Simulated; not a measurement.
**YAs: a single-point run**

Aim: a sound single-point run of YAs. The structure is shown as the input types it.

Method: density functional or hybrid calculation with the settings of its input, plane waves (as first typed).

## Step 1: Starting point

It takes space group Fm-3m (No. 225, cubic). The conventional cell has a = 5.826 Å, b = 5.826 Å, c = 5.826 Å, α = 90.00°, β = 90.00°, γ = 90.00°. Y (site symmetry m-3m) has 6 As at 2.91 Å as nearest neighbours. As (site symmetry m-3m) has 6 Y at 2.91 Å as nearest neighbours.

The cell carries a charge of -0.05 e.

As a file:

```xyz
2
Lattice="0.0000 2.9128 2.9128 2.9128 0.0000 2.9128 2.9128 2.9128 0.0000" Properties=species:S:1:pos:R:3 pbc="T T T"
Y     0.0000    0.0000    0.0000
As    2.9128    2.9128    2.9128
```

## Step 2: Running it

The input, input.yaml:

```yaml
crystal:
  lattice:
    - [0.0, 2.9128000805, 2.9128000805]
    - [2.9128000805, 0.0, 2.9128000805]
    - [2.9128000805, 2.9128000805, 0.0]
  atoms:
    - { symbol: "Y", position: [0.0, 0.0, 0.0] }
    - { symbol: As, position: [0.5, 0.5, 0.5] }
kpoints:
  mp_grid: { grid: [6, 6, 6] }
hamiltonian:
  xc: r2scan
scf:
  occupations: { method: fermi_dirac, width: 0.02 }
  n_extra_bands: 4
  max_iter: 91
output:
  forces: true
  stress: true
  eigenvalues: true
total_charge: -0.05
```

Started as:

```bash
dft run input.yaml --threads 4 --pin off --max-ram 3686MiB --backend cpu --events-out ev --progress --plain --runs-dir out
```

**Question.** How will this run end, and is anything wrong with its input?

The run converged and reported no error. That alone doesn't make the input a sound one.

In the input, total_charge is -0.05. With this charge the calculation describes a differently charged system.

The test: delete total_charge (the default then holds).

The run behind this (2 atoms in its input) needed 2.6 s on 4 threads (processor not recorded). The program was a development build.
